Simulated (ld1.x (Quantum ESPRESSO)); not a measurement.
# A TM potential for dysprosium, from input to tests, part 2 of 2

Task: generate the file, and judge it by its errors in other configurations, its logarithmic derivatives, its ghosts and its cutoff.

ld1.x (Quantum ESPRESSO) 7.5; LDA (PW92), scalar-relativistic. Earlier steps stand in the parts before.

## Step 3: Configuration tests

Contents of Dy.test.in:

```
 &input
   title='Dy', zed=66., rel=1, dft='PW', iswitch=2,
   config='[Xe] 4f10 5d0 6s2 6p0'
 /
 &test
   file_pseudo='Dy.UPF', nconf=10,
   configts(1)='4f10 5d0 6s2 6p0',
   configts(2)='4f10 5d0 6s1 6p0',
   configts(3)='4f10 5d0 6s0 6p0',
   configts(4)='4f9 5d0 6s0 6p0',
   configts(5)='4f11 5d0 6s0 6p0',
   configts(6)='4f10 5d0 6s0 6p1',
   configts(7)='4f10 5d1 6s0 6p0',
   configts(8)='4f10 5d0 6s1 6p1',
   configts(9)='4f10 5d0 6s2 6p0', lsdts(9)=1,
   configts(10)='4f10 5d0 6s1 6p0', lsdts(10)=1
 /
```

On the command line:

```sh
$ ld1.x < Dy.test.in > Dy.test.out
```

Dy.test.out, the pseudopotential blocks, each with the warnings that came before it:

```text
     Warning: n=4, l=3 expected 0 nodes, found 1
     ---------------------- Testing the pseudopotential ----------------------

     Dy
     scalar relativistic calculation

     atomic number is 66.00   valence charge is 12.00
     dft =PW   lsd =0 sic =0 latt =0  beta=0.20 tr2=1.0E-14
     mesh =1265 r(mesh) = 100.51885 xmin = -7.00 dx = 0.01250

     n l     nl             e AE (Ry)        e PS (Ry)    De AE-PS (Ry)
     4 3     4F   1(10.00)       -0.24414       -0.24413       -0.00001
     3 2     5D   1( 0.00)       -0.09808       -0.09808       -0.00000
     1 0     6S   1( 2.00)       -0.28634       -0.28634        0.00000
     2 1     6P   1( 0.00)       -0.08876       -0.08876       -0.00000

     eps = 8.6E-16  iter = 21

     Etot =  -24298.709171 Ry,  -12149.354586 Ha, -330600.780272 eV
     Etotps =  -111.686303 Ry,     -55.843152 Ha,   -1519.569567 eV

     Ekin =     298.697032 Ry,     149.348516 Ha,    4063.980160 eV
     Encl =    -194.692277 Ry,     -97.346139 Ha,   -2648.923376 eV
     Ehrt =     114.189481 Ry,      57.094741 Ha,    1553.627041 eV
     Ecxc =     -17.521635 Ry,      -8.760818 Ha,    -238.393990 eV
     Epseu=    -312.358905 Ry,    -156.179452 Ha,   -4249.859403 eV

     ---------------------- End of pseudopotential test ----------------------

     BEWARE! Errors in PS-KS equations
     ---------------------- Testing the pseudopotential ----------------------

     Dy
     scalar relativistic calculation

     atomic number is 66.00   valence charge is 12.00
     dft =PW   lsd =0 sic =0 latt =0  beta=0.20 tr2=1.0E-14
     mesh =1265 r(mesh) = 100.51885 xmin = -7.00 dx = 0.01250

     n l     nl             e AE (Ry)        e PS (Ry)    De AE-PS (Ry)
     4 3     4F   1(10.00)       -0.72287       -0.71903       -0.00384
     3 2     5D   1( 0.00)       -0.52393       -0.51883       -0.00509  !
     1 0     6S   1( 1.00)       -0.66979       -0.66562       -0.00418
     2 1     6P   1( 0.00)       -0.40913       -0.40730       -0.00183

     eps = 2.0E-15  iter = 12

     Etot =  -24298.235334 Ry,  -12149.117667 Ha, -330594.333387 eV
     Etotps =  -111.213825 Ry,     -55.606912 Ha,   -1513.141168 eV
     dEtot_ae =       0.473837 Ry
     dEtot_ps =       0.472479 Ry,   Delta E=       0.001359 Ry

     Ekin =     299.215275 Ry,     149.607638 Ha,    4071.031210 eV
     Encl =    -188.929355 Ry,     -94.464678 Ha,   -2570.514828 eV
     Ehrt =     108.795290 Ry,      54.397645 Ha,    1480.235324 eV
     Ecxc =     -17.253220 Ry,      -8.626610 Ha,    -234.742010 eV
     Epseu=    -313.041815 Ry,    -156.520907 Ha,   -4259.150863 eV

     ---------------------- End of pseudopotential test ----------------------

     ---------------------- Testing the pseudopotential ----------------------

     Dy
     scalar relativistic calculation

     atomic number is 66.00   valence charge is 12.00
     dft =PW   lsd =0 sic =0 latt =0  beta=0.20 tr2=1.0E-14
     mesh =1265 r(mesh) = 100.51885 xmin = -7.00 dx = 0.01250

     n l     nl             e AE (Ry)        e PS (Ry)    De AE-PS (Ry)
     4 3     4F   1(10.00)       -1.27774       -1.26642       -0.01132  !
     3 2     5D   1( 0.00)       -1.00943       -0.97902       -0.03040  !
     1 0     6S   1( 0.00)       -1.06709       -1.03283       -0.03426  !
     2 1     6P   1( 0.00)       -0.73419       -0.71050       -0.02369  !

     eps = 4.3E-15  iter =  7

     Etot =  -24297.362849 Ry,  -12148.681425 Ha, -330582.462622 eV
     Etotps =  -110.353825 Ry,     -55.176912 Ha,   -1501.440271 eV
     dEtot_ae =       1.346322 Ry
     dEtot_ps =       1.332479 Ry,   Delta E=       0.013844 Ry

     Ekin =     300.144306 Ry,     150.072153 Ha,    4083.671319 eV
     Encl =    -182.291784 Ry,     -91.145892 Ha,   -2480.206072 eV
     Ehrt =     103.058387 Ry,      51.529194 Ha,    1402.180792 eV
     Ecxc =     -17.020743 Ry,      -8.510372 Ha,    -231.579007 eV
     Epseu=    -314.243991 Ry,    -157.121995 Ha,   -4275.507303 eV

     ---------------------- End of pseudopotential test ----------------------

     ---------------------- Testing the pseudopotential ----------------------

     Dy
     scalar relativistic calculation

     atomic number is 66.00   valence charge is 12.00
     dft =PW   lsd =0 sic =0 latt =0  beta=0.20 tr2=1.0E-14
     mesh =1265 r(mesh) = 100.51885 xmin = -7.00 dx = 0.01250

     n l     nl             e AE (Ry)        e PS (Ry)    De AE-PS (Ry)
     4 3     4F   1( 9.00)       -2.57469       -2.89589        0.32120  !
     3 2     5D   1( 0.00)       -1.84244       -1.83652       -0.00591  !
     1 0     6S   1( 0.00)       -1.69698       -1.66847       -0.02851  !
     2 1     6P   1( 0.00)       -1.26969       -1.23023       -0.03946  !

     eps = 2.0E-15  iter =  7

     Etot =  -24295.452752 Ry,  -12147.726376 Ha, -330556.474426 eV
     Etotps =  -108.297819 Ry,     -54.148909 Ha,   -1473.466886 eV
     dEtot_ae =       3.256420 Ry
     dEtot_ps =       3.388485 Ry,   Delta E=      -0.132065 Ry

     Ekin =     281.732823 Ry,     140.866411 Ha,    3833.170330 eV
     Encl =    -166.990767 Ry,     -83.495384 Ha,   -2272.025133 eV
     Ehrt =      87.101121 Ry,      43.550561 Ha,    1185.071125 eV
     Ecxc =     -15.429414 Ry,      -7.714707 Ha,    -209.927870 eV
     Epseu=    -294.711581 Ry,    -147.355791 Ha,   -4009.755337 eV

     ---------------------- End of pseudopotential test ----------------------

     BEWARE! Errors in PS-KS equations
     Warning: n=1, l=0 expected 0 nodes, found 2
     Warning: n=2, l=1 expected 0 nodes, found 4
     Warning: n=3, l=2 expected 0 nodes, found 3
     ---------------------- Testing the pseudopotential ----------------------

     Dy
     scalar relativistic calculation

     atomic number is 66.00   valence charge is 12.00
     dft =PW   lsd =0 sic =0 latt =0  beta=0.20 tr2=1.0E-14
     mesh =1265 r(mesh) = 100.51885 xmin = -7.00 dx = 0.01250

     n l     nl             e AE (Ry)        e PS (Ry)    De AE-PS (Ry)
     4 3     4F   1(11.00)       -0.28250       -0.00000       -0.28249  !
     3 2     5D   1( 0.00)       -0.35987       -0.35987        0.00000
     1 0     6S   1( 0.00)       -0.55546       -0.55546        0.00000
     2 1     6P   1( 0.00)       -0.32636       -0.32636        0.00000

     eps = 6.6E-15  iter = 78

     Etot =  -24298.109694 Ry,  -12149.054847 Ha, -330592.623966 eV
     Etotps =    -0.000025 Ry,      -0.000013 Ha,      -0.000346 eV
     dEtot_ae =       0.599477 Ry
     dEtot_ps =     111.686278 Ry,   Delta E=    -111.086800 Ry

     Ekin =      -0.000025 Ry,      -0.000013 Ha,      -0.000346 eV
     Encl =       0.000000 Ry,       0.000000 Ha,       0.000000 eV
     Ehrt =       0.000000 Ry,       0.000000 Ha,       0.000000 eV
     Ecxc =       0.000000 Ry,       0.000000 Ha,       0.000000 eV

     ---------------------- End of pseudopotential test ----------------------

     ---------------------- Testing the pseudopotential ----------------------

     Dy
     scalar relativistic calculation

     atomic number is 66.00   valence charge is 12.00
     dft =PW   lsd =0 sic =0 latt =0  beta=0.20 tr2=1.0E-14
     mesh =1265 r(mesh) = 100.51885 xmin = -7.00 dx = 0.01250

     n l     nl             e AE (Ry)        e PS (Ry)    De AE-PS (Ry)
     4 3     4F   1(10.00)       -0.82174       -0.82402        0.00227
     3 2     5D   1( 0.00)       -0.59929       -0.58886       -0.01043  !
     1 0     6S   1( 0.00)       -0.72570       -0.71632       -0.00937  !
     2 1     6P   1( 1.00)       -0.46024       -0.45585       -0.00439

     eps = 6.2E-16  iter = 19

     Etot =  -24297.972989 Ry,  -12148.986495 Ha, -330590.764005 eV
     Etotps =  -110.954929 Ry,     -55.477464 Ha,   -1509.618711 eV
     dEtot_ae =       0.736182 Ry
     dEtot_ps =       0.731374 Ry,   Delta E=       0.004808 Ry

     Ekin =     299.826859 Ry,     149.913429 Ha,    4079.352230 eV
     Encl =    -187.682599 Ry,     -93.841300 Ha,   -2553.551853 eV
     Ehrt =     107.680158 Ry,      53.840079 Ha,    1465.063183 eV
     Ecxc =     -17.198540 Ry,      -8.599270 Ha,    -233.998059 eV
     Epseu=    -313.580806 Ry,    -156.790403 Ha,   -4266.484212 eV

     ---------------------- End of pseudopotential test ----------------------

     ---------------------- Testing the pseudopotential ----------------------

     Dy
     scalar relativistic calculation

     atomic number is 66.00   valence charge is 12.00
     dft =PW   lsd =0 sic =0 latt =0  beta=0.20 tr2=1.0E-14
     mesh =1265 r(mesh) = 100.51885 xmin = -7.00 dx = 0.01250

     n l     nl             e AE (Ry)        e PS (Ry)    De AE-PS (Ry)
     4 3     4F   1(10.00)       -0.60219       -0.57957       -0.02262  !
     3 2     5D   1( 1.00)       -0.44416       -0.44231       -0.00185
     1 0     6S   1( 0.00)       -0.61302       -0.60788       -0.00514  !
     2 1     6P   1( 0.00)       -0.36788       -0.36566       -0.00222

     eps = 1.7E-15  iter = 18

     Etot =  -24298.077256 Ry,  -12149.038628 Ha, -330592.182628 eV
     Etotps =  -111.057095 Ry,     -55.528547 Ha,   -1511.008750 eV
     dEtot_ae =       0.631915 Ry
     dEtot_ps =       0.629208 Ry,   Delta E=       0.002707 Ry

     Ekin =     299.253689 Ry,     149.626845 Ha,    4071.553860 eV
     Encl =    -190.213698 Ry,     -95.106849 Ha,   -2587.989208 eV
     Ehrt =     110.284563 Ry,      55.142281 Ha,    1500.497914 eV
     Ecxc =     -17.345889 Ry,      -8.672945 Ha,    -236.002848 eV
     Epseu=    -313.035759 Ry,    -156.517879 Ha,   -4259.068468 eV

     ---------------------- End of pseudopotential test ----------------------

     BEWARE! Errors in PS-KS equations
     ---------------------- Testing the pseudopotential ----------------------

     Dy
     scalar relativistic calculation

     atomic number is 66.00   valence charge is 12.00
     dft =PW   lsd =0 sic =0 latt =0  beta=0.20 tr2=1.0E-14
     mesh =1265 r(mesh) = 100.51885 xmin = -7.00 dx = 0.01250

     n l     nl             e AE (Ry)        e PS (Ry)    De AE-PS (Ry)
     4 3     4F   1(10.00)       -0.35075       -0.35422        0.00347
     3 2     5D   1( 0.00)       -0.17682       -0.17523       -0.00159
     1 0     6S   1( 1.00)       -0.34798       -0.34643       -0.00155
     2 1     6P   1( 1.00)       -0.13603       -0.13564       -0.00039

     eps = 4.2E-15  iter = 15

     Etot =  -24298.504928 Ry,  -12149.252464 Ha, -330598.001397 eV
     Etotps =  -111.482510 Ry,     -55.741255 Ha,   -1516.796818 eV
     dEtot_ae =       0.204243 Ry
     dEtot_ps =       0.203793 Ry,   Delta E=       0.000450 Ry

     Ekin =     299.204990 Ry,     149.602495 Ha,    4070.891281 eV
     Encl =    -193.355413 Ry,     -96.677707 Ha,   -2630.734419 eV
     Ehrt =     112.955041 Ry,      56.477521 Ha,    1536.831626 eV
     Ecxc =     -17.452888 Ry,      -8.726444 Ha,    -237.458640 eV
     Epseu=    -312.834240 Ry,    -156.417120 Ha,   -4256.326666 eV

     ---------------------- End of pseudopotential test ----------------------

     BEWARE! Errors in PS-KS equations
     ---------------------- Testing the pseudopotential ----------------------

     Dy
     scalar relativistic calculation

     atomic number is 66.00   valence charge is 12.00
     dft =PW   lsd =1 sic =0 latt =0  beta=0.20 tr2=1.0E-14
     mesh =1265 r(mesh) = 100.51885 xmin = -7.00 dx = 0.01250

     n l     nl             e AE (Ry)        e PS (Ry)    De AE-PS (Ry)
     4 3     4F   1( 7.00)       -0.33200       -0.00627       -0.32573  !
     3 2     5D   1( 0.00)       -0.10788       -0.10788        0.00000
     1 0     6S   1( 1.00)       -0.29059       -0.00000       -0.29059  !
     2 1     6P   1( 0.00)       -0.09038       -0.09038        0.00000
     4 3     4F   2( 3.00)       -0.12663       -0.00000       -0.12663  !
     3 2     5D   2( 0.00)       -0.08832       -0.08832        0.00000
     1 0     6S   2( 1.00)       -0.28209       -0.00000       -0.28209  !
     2 1     6P   2( 0.00)       -0.08737       -0.08737        0.00000

     eps = 4.9E-15  iter = 56

     Etot =  -24298.915040 Ry,  -12149.457520 Ha, -330603.581251 eV
     Etotps =    -4.533021 Ry,      -2.266511 Ha,     -61.674894 eV
     dEtot_ae =      -0.205868 Ry
     dEtot_ps =     107.153282 Ry,   Delta E=    -107.359150 Ry

     Ekin =      32.294712 Ry,      16.147356 Ha,     439.391942 eV
     Encl =     -39.280856 Ry,     -19.640428 Ha,    -534.443275 eV
     Ehrt =       5.424283 Ry,       2.712141 Ha,      73.801128 eV
     Ecxc =      -2.971160 Ry,      -1.485580 Ha,     -40.424690 eV

     ---------------------- End of pseudopotential test ----------------------

     BEWARE! Errors in PS-KS equations
     ---------------------- Testing the pseudopotential ----------------------

     Dy
     scalar relativistic calculation

     atomic number is 66.00   valence charge is 12.00
     dft =PW   lsd =1 sic =0 latt =0  beta=0.20 tr2=1.0E-14
     mesh =1265 r(mesh) = 100.51885 xmin = -7.00 dx = 0.01250

     n l     nl             e AE (Ry)        e PS (Ry)    De AE-PS (Ry)
     4 3     4F   1( 7.00)       -0.80631       -0.92887        0.12256  !
     3 2     5D   1( 0.00)       -0.54863       -0.56090        0.01227  !
     1 0     6S   1( 1.00)       -0.69489       -0.69496        0.00007
     2 1     6P   1( 0.00)       -0.42791       -0.42655       -0.00137
     4 3     4F   2( 3.00)       -0.59778       -0.41294       -0.18483  !
     3 2     5D   2( 0.00)       -0.48370       -0.45369       -0.03002  !
     1 0     6S   2( 0.00)       -0.62762       -0.61653       -0.01109  !
     2 1     6P   2( 0.00)       -0.37520       -0.37273       -0.00246

     eps = 9.0E-15  iter = 16

     Etot =  -24298.460562 Ry,  -12149.230281 Ha, -330597.397772 eV
     Etotps =  -111.742134 Ry,     -55.871067 Ha,   -1520.329186 eV
     dEtot_ae =       0.248609 Ry
     dEtot_ps =      -0.055831 Ry,   Delta E=       0.304440 Ry

     Ekin =     299.667004 Ry,     149.833502 Ha,    4077.177297 eV
     Encl =    -189.064844 Ry,     -94.532422 Ha,   -2572.358243 eV
     Ehrt =     108.955119 Ry,      54.477560 Ha,    1482.409913 eV
     Ecxc =     -17.825311 Ry,      -8.912656 Ha,    -242.525716 eV
     Epseu=    -313.474102 Ry,    -156.737051 Ha,   -4265.032437 eV

     ---------------------- End of pseudopotential test ----------------------
```


Energies count from the reference configuration 4f10 5d0 6s2 6p0; the error is all-electron less pseudo.

```csv
valence configuration,charge,ΔE all-electron (eV),error AE − PS (meV)
4f10 5d0 6s0 6p0,+2,18.318,+188
4f9 5d0 6s0 6p0,+3,44.306,-1797
4f10 5d0 6s0 6p1,+1,10.016,+65
4f10 5d1 6s0 6p0,+1,8.598,+37
```

## Step 4: Does it scatter like the atom?

Taken from the files of the generation run. The phase is arctan(r·u′/u) with u = r·R, unwrapped, with energies in Ry. A pole is an energy at which the radial function vanishes at the test radius. The pseudo phase is shifted by a multiple of π to meet the all-electron one at the reference energy. Levels narrower than the energy grid can be missing from the poles. The last column is the largest difference on the grid between −1 and +1 Ry.

```tsv
channel	radius (bohr)	reference (Ry)	poles AE	poles PS	window around the reference with phases within 0.05 rad (Ry)	largest difference near zero (rad)
s	4.17	-0.29	0.33, 3.66	0.31, 2.60	below 0.9	0.038
p	4.17	-0.09	-1.87, 1.01, 4.58	0.90, 3.70	-1.8 to 1.2	0.028
d	4.17	-0.10	0.12, 2.37	0.12, 2.80	below 0.7	0.180
f	4.17	-0.24	-0.25, 1.74, 4.51	-0.25, 2.28	below 0.4	0.595
```

Phases (rad) along the scan:

```tsv
E (Ry)	f AE	f PS	s AE	s PS
-2.00	1.415	1.415	1.376	1.376
-1.52	1.397	1.397	1.334	1.333
-1.04	1.370	1.371	1.242	1.240
-0.56	1.325	1.327	0.826	0.823
-0.08	-1.881	-1.872	-1.287	-1.289
0.40	-2.135	-2.078	-1.596	-1.605
0.88	-3.769	-3.174	-1.731	-1.769
1.36	-4.567	-4.402	-1.960	-2.365
1.84	-4.740	-4.625	-3.463	-4.423
2.32	-4.882	-4.718	-4.447	-4.653
2.80	-5.391	-4.788	-4.606	-4.751
3.28	-7.496	-4.872	-4.675	-4.873
3.76	-7.742	-5.068	-4.721	-5.702
4.24	-7.823	-6.480	-4.762	-7.631
4.72	-7.876	-7.566	-4.811	-7.779
```

## Step 5: Cutoff and ghost test in a Bessel basis

This step uses the generator's waves and projectors in a separate script. Basis: spherical Bessel functions vanishing at 20 bohr, q² up to the cutoff; potential fixed at the reference.

All-electron valence levels (Ry): 6p -0.0888, 5d -0.0981, 4f -0.2441, 6s -0.2863. The lowest levels of each channel (Ry) by cutoff; the last column sums, over occupied levels, occupation times the distance from the level at 400 Ry. A positive value at high cutoff is not a bound level.

```tsv
cutoff (Ry)	p #1	d #1	f #1	s #1	Σ f·Δε (mRy)
8	-0.0887	-0.0664	0.0977	-0.2859	3418.5
18	-0.0887	-0.0980	0.0977	-0.2863	3417.5
35	-0.0887	-0.0981	0.0977	-0.2863	3417.5
55	-0.0887	-0.0981	0.0977	-0.2863	3417.5
90	-0.0887	-0.0981	0.0976	-0.2863	3417.4
140	-0.0887	-0.0981	0.0806	-0.2863	3246.6
230	-0.0887	-0.0981	-0.2432	-0.2863	9.3
400	-0.0887	-0.0981	-0.2441	-0.2863	0.0
```

The sum stays within 10 mRy from 230 Ry and within 1 mRy only somewhere over 300 Ry. The sum leaves out empty levels, which can need more. Ghost test: no level below the all-electron spectrum of its channel (p, d, f, s tested).

## Step 6: Summary of results

What follows sums up all 2 parts.

| quantity | value |
| --- | --- |
| cutoffs for 10 and 1 mRy, occupied levels | 230 Ry and over 300 Ry |
| bound ghosts | none found |
| largest test error (AE − PS) | -1797 meV, for 4f9 5d0 6s0 6p0 (5 tests unsolved) |
| largest phase difference near zero energy, channels read | 0.595 rad |

**Reading.** The worst unpolarised test, 4f9 5d0 6s0 6p0, is off by 1797 meV on 44.3 eV; by total energies transferability rates as poor. Of the tests 5 gave no usable energy difference, which is a warning in itself. The potential is very hard: the looser tolerance needs 230 Ry. The tighter tolerance needs over 300 Ry, and converged work needs a cutoff nearer that. The slowest occupied level is 4f: taken alone it needs 230 Ry to come within 1 mRy, against 8 Ry for 6s. It is free of bound ghosts as far as tested. Near zero energy the largest phase difference among the channels read is 0.59 rad, in the f channel.

The run behind this took 3.5 s of wall time on one thread of Arm Neoverse V1. The machine was shared, so the time is rough.
